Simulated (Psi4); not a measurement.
# BClF2 (chlorodifluoroborane) at PBE0/aug-cc-pVTZ (density fitting, sweep point 11)

What is the vertical singlet–triplet gap of BClF2 (chlorodifluoroborane) at PBE0/aug-cc-pVTZ (density fitting, sweep point 11)? 

The calculation is run with Psi4 1.11.

### 1 The system as given

BClF2: 4 atoms, total charge 0, spin state singlet. SMILES: `FB(F)Cl`. The coordinates come from a PBE0-D4/def2-TZVP relaxation.

Bond lengths: F1–B2 1.310 Å, B2–F3 1.310 Å, B2–Cl4 1.740 Å. Angles: F1–B2–F3 119.0°, F1–B2–Cl4 120.5°, F3–B2–Cl4 120.5°.

### 2 A single-point energy at PBE0/aug-cc-pVTZ (density fitting, sweep point 11)

The input, run.py:

```python
import psi4

psi4.set_memory(1600000000)
psi4.set_num_threads(1)
psi4.set_output_file('output.dat', False)

molecule = psi4.geometry("""
0 1
F     -0.32824543    -2.37028348    -1.03235738
B     -0.12680062    -0.07804569    -0.11716302
F     -1.91164695     1.56866166    -0.60036599
Cl     2.47157280     0.76590600     1.71152495
units bohr
symmetry c1
""")

psi4.set_options(dict(basis='aug-cc-pVTZ', reference='rks', puream=True, scf_type='df', dft_radial_points=99, dft_spherical_points=590))

energy_value = psi4.energy('pbe0')
print(f'total energy {energy_value:.8f} hartree = {energy_value * 27.211386:.5f} eV')
for k, v in sorted(psi4.core.scalar_variables().items()):
    print(f'{k:45s} {v:18.10f}')
```

The run is started by

```bash
$ python run.py
```

output.dat, cut to the lines that bear on the results:

```text
[...]
  Running in c1 symmetry.
[...]
  Nuclear repulsion =  142.136300707000061
[...]
  Multiplicity = 1
[...]
  Nalpha       = 20
  Nbeta        = 20
[...]
    Number of basis functions: 188
[...]
   @DF-RKS iter   1:  -684.54952002094592   -3.63305e-01   2.84323e-03 ADIIS/DIIS
[...]
   @DF-RKS iter   7:  -684.63559689019530   -2.69926e-07   5.63638e-07 DIIS
[...]
    Orbital Energies [Eh]
    ---------------------
    Doubly Occupied:
       1A   -101.760733     2A    -24.817030     3A    -24.816975
       4A     -9.565079     5A     -7.298133     6A     -7.293489
       7A     -7.291970     8A     -6.944926     9A     -1.302695
      10A     -1.274297    11A     -0.891125    12A     -0.626691
      13A     -0.585860    14A     -0.549058    15A     -0.541268
      16A     -0.483020    17A     -0.470703    18A     -0.444005
      19A     -0.379595    20A     -0.365609
[...]
  @DF-RKS Final Energy:  -684.63559689019530
   => Energetics <=
    Nuclear Repulsion Energy =            142.1363007070000606
    One-Electron Energy =               -1229.7358516523718208
    Two-Electron Energy =                 442.9989120485531657
    DFT Exchange-Correlation Energy =     -40.0349579933768709
    Empirical Dispersion Energy =           0.0000000000000000
    VV10 Nonlocal Energy =                  0.0000000000000000
    Total Energy =                       -684.6355968901954157
[...]
 Multipole Moments:
 ------------------------------------------------------------------------------------
     Multipole            Electronic (a.u.)      Nuclear  (a.u.)        Total (a.u.)
 ------------------------------------------------------------------------------------
 L = 1.  Multiply by 2.5417464519 to convert [e a0] to [Debye]
 Dipole X            :         -0.9143434            0.9901965            0.0758531
 Dipole Y            :         -0.2966854            0.3216348            0.0249494
 Dipole Z            :         -0.6433263            0.6969061            0.0535798
 Magnitude           :                                                    0.0961611
[...]
```

Standard output:

```text
total energy -684.63559689 hartree = -18629.88350 eV
CURRENT ENERGY                                   -684.6355968902
CURRENT REFERENCE ENERGY                         -684.6355968902
DD SOLVATION ENERGY                                 0.0000000000
DFT FUNCTIONAL TOTAL ENERGY                      -684.6355968902
DFT TOTAL ENERGY                                 -684.6355968902
DFT VV10 ENERGY                                     0.0000000000
DFT XC ENERGY                                     -40.0349579934
GRID ELECTRONS ALPHA                               19.9999999049
GRID ELECTRONS BETA                                19.9999999049
GRID ELECTRONS TOTAL                               39.9999998098
NUCLEAR REPULSION ENERGY                          142.1363007070
ONE-ELECTRON ENERGY                             -1229.7358516524
PCM POLARIZATION ENERGY                             0.0000000000
PE ENERGY                                           0.0000000000
SCF ITERATION ENERGY                             -684.6355968902
SCF ITERATIONS                                      7.0000000000
SCF TOTAL ENERGY                                 -684.6355968902
TWO-ELECTRON ENERGY                               442.9989120486
XC GRID RADIAL POINTS                              99.0000000000
XC GRID SPHERICAL POINTS                          590.0000000000
XC GRID TOTAL POINTS                           228296.0000000000
```

Run time: 19 s. Hardware: 1 thread of Intel Xeon Platinum 8488C (Sapphire Rapids), shared host; peak memory 0.96 GiB.

### 3 The triplet

The input, run.py:

```python
import psi4

psi4.set_memory(1600000000)
psi4.set_num_threads(1)
psi4.core.set_output_file('run.log', False)

m = psi4.geometry("""
0 3
F     -0.32824543    -2.37028348    -1.03235738
B     -0.12680062    -0.07804569    -0.11716302
F     -1.91164695     1.56866166    -0.60036599
Cl     2.47157280     0.76590600     1.71152495
units bohr
symmetry c1
""")

psi4.set_options({
    'basis': 'aug-cc-pVTZ',
    'reference': 'uks',
    'puream': True,
    'scf_type': 'df',
    'dft_radial_points': 99,
    'dft_spherical_points': 590,
    'maxiter': 150,
})

e = psi4.energy("pbe0", molecule=m)
print(f'total energy {e:.8f} hartree = {e * 27.211386:.5f} eV')
```

The run is started by

```bash
$ python run.py
```

run.log, cut to the lines that bear on the results:

```text
[...]
  Running in c1 symmetry.
[...]
  Nuclear repulsion =  142.136300707000061
[...]
  Multiplicity = 3
[...]
  Nalpha       = 21
  Nbeta        = 19
[...]
    Number of basis functions: 188
[...]
   @DF-UKS iter   1:  -684.17008759194857    1.61274e-02   3.48144e-03 DIIS/ADIIS
[...]
   @DF-UKS iter  10:  -684.34693452221461   -5.38196e-08   5.74273e-07 DIIS
[...]
   @S^2 Observed:                2.006771478E+00
[...]
    Orbital Energies [Eh]
    ---------------------
    Alpha Occupied:
       1A   -101.885210     2A    -24.778376     3A    -24.778367
       4A     -9.682421     5A     -7.427205     6A     -7.409594
       7A     -7.405258     8A     -6.845270     9A     -1.264098
      10A     -1.237211    11A     -0.986807    12A     -0.604468
      13A     -0.557669    14A     -0.556554    15A     -0.517968
      16A     -0.494836    17A     -0.456032    18A     -0.453690
      19A     -0.450093    20A     -0.434931    21A     -0.090377
    Alpha Virtual:
      22A     -0.019142    23A      0.023606    24A      0.024862
      25A      0.025036    26A      0.043738    27A      0.065424
[...]
  @DF-UKS Final Energy:  -684.34693452221461
   => Energetics <=
    Nuclear Repulsion Energy =            142.1363007070000606
    One-Electron Energy =               -1228.8401989532430889
    Two-Electron Energy =                 442.3740833606019578
    DFT Exchange-Correlation Energy =     -40.0171196365736535
    Empirical Dispersion Energy =           0.0000000000000000
    VV10 Nonlocal Energy =                  0.0000000000000000
    Total Energy =                       -684.3469345222146103
[...]
 Multipole Moments:
 ------------------------------------------------------------------------------------
     Multipole            Electronic (a.u.)      Nuclear  (a.u.)        Total (a.u.)
 ------------------------------------------------------------------------------------
 L = 1.  Multiply by 2.5417464519 to convert [e a0] to [Debye]
 Dipole X            :          0.0508265            0.9901965            1.0410230
 Dipole Y            :          0.0167722            0.3216348            0.3384070
 Dipole Z            :          0.0353722            0.6969061            0.7322784
 Magnitude           :                                                    1.3169965
[...]
```

On the terminal:

```text
total energy -684.34693452 hartree = -18622.02859 eV
```

Run time: 37 s. Hardware: 1 thread of Intel Xeon Platinum 8488C (Sapphire Rapids), shared host; peak memory 0.97 GiB.

### 4 Results

At PBE0/aug-cc-pVTZ (density fitting, sweep point 11):

| quantity | value |
| --- | --- |
| singlet: total energy | -684.63560 Eh |
| singlet: dipole moment | 0.24 D |
| singlet: HOMO energy | -9.95 eV |
| singlet: LUMO energy | -0.27 eV |
| singlet: HOMO–LUMO gap | 9.68 eV |
| triplet: total energy | -684.34693 Eh |
| triplet: dipole moment | 3.35 D |
| triplet: HOMO energy (highest over α and β) | -2.46 eV |
| triplet: ⟨S²⟩ | 2.007 |
| vertical energy of the triplet above the singlet | 7.855 eV |

What this shows: At this shape the triplet lies 7.85 eV (758 kJ/mol) above the singlet.
